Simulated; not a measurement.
# Zirconium, beta-Sn type under LDA: ground state and equation of state, part 3 of 3

The plan for zirconium in the beta-Sn type structure: relax it, solve it on a dense k-mesh, switch on spin-orbit coupling, then scale the cell to 7 volumes from 88 to 112 % of the relaxed one and try a fit of the equation of state. The k-meshes are 12×12×8 for the relaxation; 19×19×10 for the dense run; 12×12×6 for spin-orbit coupling; 13×13×7 for the volumes.

DFT, LDA (PW92), plane waves (420 eV) with PAW, scalar-relativistic. Earlier steps stand in the parts before.

## 11. Equation of state: 112 %

File input.yaml:

```yaml
crystal:
  lattice:
    - [-1.8067201639, 2.1966923461, 1.6086544091]
    - [2.1966923461, -1.8067201639, 1.6086544091]
    - [3.6816147367, 3.6816147367, -0.894419643]
  atoms:
    - { symbol: Zr, position: [0.0409320301, 0.9590679699, 1.0] }
    - { symbol: Zr, position: [0.7090679699, 0.2909320301, 0.5] }
hamiltonian:
  xc: lda
  pseudopotentials:
    kind: paw
    paw:
      Zr: "pseudopotentials/Zr.paw"
basis:
  ecutwfc: 420
  fft_grid_basis: typed
kpoints:
  mp_grid: { grid: [13, 13, 7], shift: [0, 0, 0] }
magnetization:
  spin_polarized: false
scf:
  occupations: { method: fermi_dirac, width: 0.1 }
  lower_state_search: "off"
output:
  stress: true
```

The program printed (excerpt; [...] marks lines left out):

```text
Warning: <dir> the record states the generating functional pbe (its physics header spells it `PBE`), which answers neither for hamiltonian.xc's functional nor for the lda family's — results may be inconsistent (PPs are generated against a specific XC)
Warning: RAYON_NUM_THREADS=2 ignored (pool sized by the plan → 2); use --threads N
[...]
Pseudopotentials: kind: paw
Pseudopotential: Zr, paw, valence charge 12, recommended cutoff 420 eV (normal), <dir>
Functional definition: SPW92
[...]
Crystal: 2 atoms, lattice volume = 48.816 Å³
Basis set: ecut = 420 eV, 975 PW (Γ)
[...]
SCF iter   6: F=-8154.789177 eV  HF=-8154.789177 eV  |F-HF|=4.84e-10  |Δ(HF+E_count)|=   1.74e-7  Δρ=5.08e-6  dr2=7.26e-9  ethr=4.17e-10  ⟨swp⟩=4.0  Hψ=18442  notcnv=0
[...]
SCF converged after 6 iterations
Free energy (F): -8154.789177 eV
[...]
E sigma→0 (E₀):  -8154.751034 eV
Entropy (-TS):   -0.076287 eV (-38.144 meV/atom)
Fermi energy:    12.951470 eV
[...]
--- Stress (GPa, compression-positive) ---
       -9.847731      -0.344840       0.092539
       -0.344840      -9.847731       0.092539
        0.092539       0.092539      -9.497372
  P = ⅓ Tr σ = -9.7309 GPa (-97.309 kbar)
```

It took 4.7 s on 2 threads of Arm Neoverse V2, shared host; peak memory 0.47 GiB.

## 12. The equation of state

All volumes keep the relaxed shape and fractional coordinates.

| V (Å³/atom) | E − E₀ (meV/atom) | P from the stress (GPa) | P from the fit (GPa) |
| --- | --- | --- | --- |
| 19.178 | 119.7 | 16.23 | 16.11 |
| 20.050 | 49.8 | 9.86 | 9.78 |
| 20.921 | 11.6 | 4.51 | 4.44 |
| 21.793 | 0.0 | 0.01 | -0.07 |
| 22.665 | 11.0 | -3.80 | -3.88 |
| 23.536 | 41.2 | -7.02 | -7.11 |
| 24.408 | 87.5 | -9.73 | -9.83 |

A third-order Birch-Murnaghan fit gives V₀ = 21.778 Å³/atom, B₀ = 104 GPa and B₀′ = 3.2; it misses no point by more than 0.03 meV/atom.

Fit and stress differ a little: one follows E(σ → 0), the other the smeared free energy.

## 13. Outcome

The summary covers parts 1 to 3.

| quantity | value |
| --- | --- |
| space group (spins left aside) | Cmcm (No. 63) |
| conventional cell | a = 3.143 Å, b = 5.452 Å, c = 5.087 Å |
| volume | 21.793 Å³/atom |
| shortest distance | 3.121 Å |
| gap on the mesh | none (levels filled in part) |
| highest ELF outside the cores | 0.70, 2.09 Å from the nearest atom |
| V₀, B₀, B₀′ | 21.778 Å³/atom, 104 GPa, 3.2 |

**Reading.** The relaxation shrank the cell by 10.8 % in volume. What began as beta-Sn type has relaxed into hcp. What follows belongs to that structure, not to the type named at the start. The mesh has less symmetry than the lattice, which may have let the distortion in. No gap shows: it is a metal or semimetal at this level. Totals with and without spin-orbit coupling (-0.82 eV/atom apart) can't be read as binding, since the two-component data shift the zero of energy. The fitted modulus is 104 GPa; letting shape and positions relax at each volume could only lower it.
